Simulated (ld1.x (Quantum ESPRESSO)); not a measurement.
# Pseudopotential generation for dysprosium: PAW, PBEsol

Do these settings give a usable potential? It is generated, then checked for transferability, scattering, ghosts and hardness.

Program: ld1.x (Quantum ESPRESSO) 7.5. Reference atom: PBEsol, scalar-relativistic, spherical and spin-unpolarised. All values are calculated.

## (1) Settings

Typed settings, in words:

```json
{
  "element": "dysprosium (Dy, Z = 66)",
  "type": "PAW",
  "frozen core": "[Kr] 4d10",
  "valence charge": "20",
  "reference configuration": "4f10 5s2 5p6 5d0 6s1 6p0 (charge +1)",
  "partial waves": "5s (bound): rcut 1.75, rcutus 1.95 bohr; 6s (bound): rcut 1.75, rcutus 1.95 bohr; 5p (bound): rcut 2.00, rcutus 2.35 bohr; 6p (bound, empty): rcut 2.00, rcutus 2.35 bohr; 5d (bound, empty): rcut 2.40, rcutus 2.85 bohr; 5d channel at 1.9 Ry: rcut 2.40, rcutus 2.85 bohr; 4f (bound): rcut 0.70, rcutus 0.95 bohr; 4f channel at 2.45 Ry: rcut 0.70, rcutus 0.95 bohr",
  "local potential": "all-electron potential smoothed inside 0.95 bohr (lloc = -1)",
  "core correction": "Bessel-smoothed model core inside 0.85 bohr",
  "augmentation charge": "BESSEL, radius 0.50 bohr"
}
```

The outer shells as boxes (Hund's rule for the drawing; the calculation is spin-unpolarised):

```
[Kr] core
4d [↑↓][↑↓][↑↓][↑↓][↑↓]
4f [↑↓][↑↓][↑↓][↑ ][↑ ][↑ ][↑ ]
5s [↑↓]
5p [↑↓][↑↓][↑↓]
5d [  ][  ][  ][  ][  ]
6s [↑ ]
6p [  ][  ][  ]
```

The nodes and maxima of the atom's own shells, from an earlier all-electron run, set the scale for the radii.

All-electron outer shells of the reference configuration (PBEsol, scalar-relativistic, ld1.x):

```json
{"shell": "4p", "level (eV)": "-297.70", "outermost node (bohr)": "0.28", "outermost maximum (bohr)": "0.51"}
{"shell": "4d", "level (eV)": "-159.32", "outermost node (bohr)": "0.26", "outermost maximum (bohr)": "0.53"}
{"shell": "5s", "level (eV)": "-55.47", "outermost node (bohr)": "0.63", "outermost maximum (bohr)": "1.16"}
{"shell": "5p", "level (eV)": "-31.87", "outermost node (bohr)": "0.67", "outermost maximum (bohr)": "1.33"}
{"shell": "4f", "level (eV)": "-9.59", "outermost node (bohr)": "–", "outermost maximum (bohr)": "0.54"}
{"shell": "6s", "level (eV)": "-8.83", "outermost node (bohr)": "1.56", "outermost maximum (bohr)": "3.23"}
{"shell": "5d", "level (eV)": "-6.88", "outermost node (bohr)": "0.76", "outermost maximum (bohr)": "2.01"}
{"shell": "6p", "level (eV)": "-5.39", "outermost node (bohr)": "1.89", "outermost maximum (bohr)": "4.20"}
```

## (2) Generating the potential

File Dy.in:

```
 &input
   title='Dy', zed=66., rel=1, dft='PBESOL', iswitch=3,
   config='[Xe] 4f10 5d0 6s1 6p0',
   nld=4, rlderiv=3.10, eminld=-6.0, emaxld=5.0, deld=0.02
 /
 &inputp
   pseudotype=3, lpaw=.true., tm=.true., lloc=-1, rcloc=0.95,
   nlcc=.true., new_core_ps=.true., rcore=0.85,
   which_augfun='BESSEL', rmatch_augfun=0.50,
   file_pseudopw='Dy.UPF', file_wfcaegen='ae.wfc', file_wfcncgen='nc.wfc', file_beta='beta', file_chi='chi', file_wfcusgen='us.wfc'
 /
8
5S  1  0   2.00   0.00  1.75  1.95  0.0
6S  2  0   1.00   0.00  1.75  1.95  0.0
5P  2  1   6.00   0.00  2.00  2.35  0.0
6P  3  1   0.00   0.00  2.00  2.35  0.0
5D  3  2   0.00   0.00  2.40  2.85  0.0
5D  3  2   0.00   1.90  2.40  2.85  0.0
4F  4  3  10.00   0.00  0.70  0.95  0.0
4F  4  3   0.00   2.45  0.70  0.95  0.0
 &test
   configts(1)='4f10 5s2 5p6 5d0 6s1 6p0'
 /
```

Started as:

```bash
$ ld1.x < Dy.in > Dy.out
```

What the program wrote to Dy.out (without the banner and most projector matrices):

```text
     Program LD1 v.7.5
     --------------------------- All-electron run ----------------------------

     Dy
     scalar relativistic calculation

     atomic number is 66.00
     dft =PBESOL   lsd =0 sic =0 latt =0  beta=0.20 tr2=1.0E-14
     Exchange-correlation= PBESOL
                           (   1   4  10   8   0   0   0)
     mesh =1265 r(mesh) = 100.51885 a.u. xmin = -7.00 dx = 0.01250
     1 Ry =  13.60569312 eV, c = 137.03599908

     n l     nl                  e(Ry)          e(Ha)          e(eV)
     1 0     1S 1( 2.00)     -3943.0188     -1971.5094    -53647.5036
     2 0     2S 1( 2.00)      -657.0198      -328.5099     -8939.2093
     2 1     2P 1( 6.00)      -583.0597      -291.5298     -7932.9311
     3 0     3S 1( 2.00)      -146.5944       -73.2972     -1994.5178
     3 1     3P 1( 6.00)      -123.8943       -61.9472     -1685.6681
     4 0     4S 1( 2.00)       -29.3534       -14.6767      -399.3731
     4 1     4P 1( 6.00)       -21.8808       -10.9404      -297.7039
     3 2     3D 1(10.00)       -94.7023       -47.3511     -1288.4898
     5 0     5S 1( 2.00)        -4.0771        -2.0385       -55.4714
     5 1     5P 1( 6.00)        -2.3426        -1.1713       -31.8734
     4 2     4D 1(10.00)       -11.7099        -5.8549      -159.3207
     4 3     4F 1(10.00)        -0.7051        -0.3526        -9.5936
     5 2     5D 1( 0.00)        -0.5055        -0.2528        -6.8783
     6 0     6S 1( 1.00)        -0.6493        -0.3247        -8.8348
     6 1     6P 1( 0.00)        -0.3959        -0.1980        -5.3871

     final scf error:  5.1E-15 reached in  28 iterations

     Etot =  -24306.027396 Ry,  -12153.013698 Ha, -330700.349786 eV

     Ekin =   26223.593881 Ry,   13111.796941 Ha,  356790.170932 eV
     Encl =  -59462.758449 Ry,  -29731.379225 Ha, -809032.043706 eV
     Eh   =    9450.793328 Ry,    4725.396664 Ha,  128584.593794 eV
     Exc  =    -517.656156 Ry,    -258.828078 Ha,   -7043.070805 eV

     normalization and overlap integrals

     s(1S/1S) =  1.000000  <r> =   0.0211  <r2> =    0.0006  r(max) =   0.0134
     s(2S/2S) =  1.000000  <r> =   0.0898  <r2> =    0.0095  r(max) =   0.0760
     s(2P/2P) =  1.000000  <r> =   0.0795  <r2> =    0.0077  r(max) =   0.0614
     s(3S/3S) =  1.000000  <r> =   0.2346  <r2> =    0.0629  r(max) =   0.2145
     s(3P/3P) =  1.000000  <r> =   0.2335  <r2> =    0.0632  r(max) =   0.2118
     s(4S/4S) =  1.000000  <r> =   0.5300  <r2> =    0.3172  r(max) =   0.4955
     s(4P/4P) =  1.000000  <r> =   0.5618  <r2> =    0.3592  r(max) =   0.5145
     s(3D/3D) =  1.000000  <r> =   0.2121  <r2> =    0.0529  r(max) =   0.1734
     s(5S/5S) =  1.000000  <r> =   1.3007  <r2> =    1.9063  r(max) =   1.1593
     s(5P/5P) =  1.000000  <r> =   1.5425  <r2> =    2.7109  r(max) =   1.3302
     s(4D/4D) =  1.000000  <r> =   0.6100  <r2> =    0.4321  r(max) =   0.5341
     s(4F/4F) =  1.000000  <r> =   0.8746  <r2> =    1.0564  r(max) =   0.5408
     s(5D/5D) =  1.000000  <r> =   2.7850  <r2> =    9.3923  r(max) =   2.0094
     s(6S/6S) =  1.000000  <r> =   3.7054  <r2> =   15.4568  r(max) =   3.2312
     s(6P/6P) =  1.000000  <r> =   4.8060  <r2> =   26.0294  r(max) =   4.2011

     ------------------------ End of All-electron run ------------------------

     --------------------- Generating PAW atomic setup --------------------

      Generating local potential from pseudized AE potential:
      Matching radius rcloc =   0.9500

      Local pseudo, rcloc= 0.961 Estimated cut-off energy=    26.71 Ry

      Computing core charge for nlcc:

       r > 0.86 : true rho core
      Core charge pseudized with two Bessel functions
      Integrated core pseudo-charge :  23.81
      Wfc-us  5S rcutus= 1.935  Estimated cut-off energy=    14.39 Ry
      Wfc-us  6S rcutus= 1.935  Estimated cut-off energy=    28.37 Ry
      Wfc-us  5P rcutus= 2.364  Estimated cut-off energy=    15.16 Ry
      Wfc-us  6P rcutus= 2.364  Estimated cut-off energy=    27.92 Ry
      Wfc-us  5D rcutus= 2.816  Estimated cut-off energy=    14.37 Ry
      Wfc-us  5D rcutus= 2.816  Estimated cut-off energy=    12.49 Ry
      Wfc-us  4F rcutus= 0.961  Estimated cut-off energy=   169.62 Ry
      Wfc-us  4F rcutus= 0.961  Estimated cut-off energy=   203.73 Ry

     Required augmentation: BESSEL   radius:    0.500000
     Suggested rho cutoff for augmentation: 614.09 Ry

     Estimated PAW energy = -768.675463 Ryd

     The PAW screened D coefficients
    22.93023     9.82328     0.00000     0.00000     0.00000     0.00000
     0.00000     0.00000
     9.82328     4.21918     0.00000     0.00000     0.00000     0.00000
     0.00000     0.00000
     0.00000     0.00000     2.29582     2.09416     0.00000     0.00000
     0.00000     0.00000
     0.00000     0.00000     2.09416     1.34441     0.00000     0.00000
     0.00000     0.00000
     0.00000     0.00000     0.00000     0.00000     0.11023     0.08538
     0.00000     0.00000
     0.00000     0.00000     0.00000     0.00000     0.08538     0.36346
     0.00000     0.00000
     0.00000     0.00000     0.00000     0.00000     0.00000     0.00000
    -3.68200    -2.13592
     0.00000     0.00000     0.00000     0.00000     0.00000     0.00000
    -2.13592    -1.17729

     The PAW descreened D coefficients (US)
   -24.85246   -10.57365     0.00000     0.00000     0.00000     0.00000
     0.00000     0.00000
   -10.57365    -4.57509     0.00000     0.00000     0.00000     0.00000
     0.00000     0.00000
     0.00000     0.00000     6.72716    -6.97882     0.00000     0.00000
     0.00000     0.00000
     0.00000     0.00000    -6.97882    -6.34056     0.00000     0.00000
     0.00000     0.00000
     0.00000     0.00000     0.00000     0.00000     5.84800    10.59898
     0.00000     0.00000
     0.00000     0.00000     0.00000     0.00000    10.59898    11.06905
     0.00000     0.00000
     0.00000     0.00000     0.00000     0.00000     0.00000     0.00000
    15.30148    11.28370
     0.00000     0.00000     0.00000     0.00000     0.00000     0.00000
    11.28370     8.34382

     ------------------- End of pseudopotential generation -------------------

     [... the all-electron block is printed once more ...]


     Computing logarithmic derivative in   3.09292
     Computing logarithmic derivative in   3.09292
     Computing the partial wave expansion
     R is outside the sphere for l=    0 j= 0.00
     R is outside the sphere for l=    0 j= 0.00
     R is outside the sphere for l=    1 j= 0.00
     R is outside the sphere for l=    1 j= 0.00
     R is outside the sphere for l=    2 j= 0.00
     R is outside the sphere for l=    2 j= 0.00
     R is outside the sphere for l=    3 j= 0.00
     R is outside the sphere for l=    3 j= 0.00

     ---------------------- Testing the pseudopotential ----------------------

     Dy
     scalar relativistic calculation

     atomic number is 66.00   valence charge is 20.00
     dft = SLA  PW   PSX  PSC   lsd =0 sic =0 latt =0  beta=0.20 tr2=1.0E-14
     mesh =1265 r(mesh) = 100.51885 xmin = -7.00 dx = 0.01250

     n l     nl             e AE (Ry)        e PS (Ry)    De AE-PS (Ry)
     4 3     4F   1(10.00)       -0.70512       -0.70497       -0.00015
     1 0     5S   1( 2.00)       -4.07707       -4.07707       -0.00000
     2 1     5P   1( 6.00)       -2.34265       -2.34260       -0.00005
     3 2     5D   1( 0.00)       -0.50555       -0.50552       -0.00003
     2 0     6S   1( 1.00)       -0.64934       -0.64935        0.00000
     3 1     6P   1( 0.00)       -0.39595       -0.39596        0.00002

     eps = 8.8E-15  iter = 18

     Etot =  -24306.027396 Ry,  -12153.013698 Ha, -330700.349786 eV
     Etotps =  -768.675091 Ry,    -384.337546 Ha,  -10458.357402 eV

     Ekin =     562.404937 Ry,     281.202468 Ha,    7651.908978 eV
     Encl =   -1087.820389 Ry,    -543.910195 Ha,  -14800.550387 eV
     Ehrt =     274.396946 Ry,     137.198473 Ha,    3733.360648 eV
     Ecxc =    -517.656585 Ry,    -258.828293 Ha,   -7043.076641 eV
     (Ecc =     -85.285524 Ry,     -42.642762 Ha,   -1160.368666 eV)

     ---------------------- End of pseudopotential test ----------------------
```

It took 3.9 s on 1 thread of Neoverse-V1, shared host. This counts the later configuration tests of the new file too.

Partial waves on a coarse radial grid (AE all-electron, PS pseudo):

| r (bohr) | 6p AE | 6p PS | 6s AE | 6s PS |
| --- | --- | --- | --- | --- |
| 0.143 | -0.0795 | -0.0218 | -0.0968 | -0.1571 |
| 0.285 | 0.0251 | -0.0822 | 0.0411 | -0.2954 |
| 0.428 | 0.1332 | -0.1693 | 0.1729 | -0.4018 |
| 0.570 | 0.0757 | -0.2644 | 0.0549 | -0.4652 |
| 0.713 | -0.0434 | -0.3498 | -0.1223 | -0.4833 |
| 0.855 | -0.1469 | -0.4085 | -0.2428 | -0.4584 |
| 0.998 | -0.2109 | -0.4312 | -0.2849 | -0.3977 |
| 1.140 | -0.2336 | -0.4152 | -0.2610 | -0.3122 |
| 1.283 | -0.2233 | -0.3648 | -0.1928 | -0.2109 |
| 1.425 | -0.1894 | -0.2906 | -0.1005 | -0.1042 |
| 1.568 | -0.1396 | -0.2034 | 0.0026 | 0.0032 |
| 1.710 | -0.0810 | -0.1150 | 0.1050 | 0.1057 |
| 1.853 | -0.0177 | -0.0318 | 0.2021 | 0.2021 |
| 1.995 | 0.0459 | 0.0421 | 0.2888 | 0.2888 |
| 2.138 | 0.1085 | 0.1081 | 0.3646 | 0.3646 |
| 2.280 | 0.1676 | 0.1676 | 0.4279 | 0.4279 |
| 2.423 | 0.2229 | 0.2229 | 0.4800 | 0.4800 |
| 2.565 | 0.2731 | 0.2731 | 0.5208 | 0.5208 |
| 2.708 | 0.3188 | 0.3188 | 0.5518 | 0.5518 |
| 2.850 | 0.3591 | 0.3591 | 0.5737 | 0.5737 |
| 2.992 | 0.3945 | 0.3945 | 0.5878 | 0.5878 |
| 3.135 | 0.4252 | 0.4252 | 0.5949 | 0.5949 |
| 3.278 | 0.4512 | 0.4512 | 0.5962 | 0.5962 |
| 3.420 | 0.4726 | 0.4726 | 0.5923 | 0.5923 |
| 3.563 | 0.4898 | 0.4898 | 0.5840 | 0.5840 |
| 3.705 | 0.5029 | 0.5029 | 0.5721 | 0.5721 |

[end of part 1 of 2]
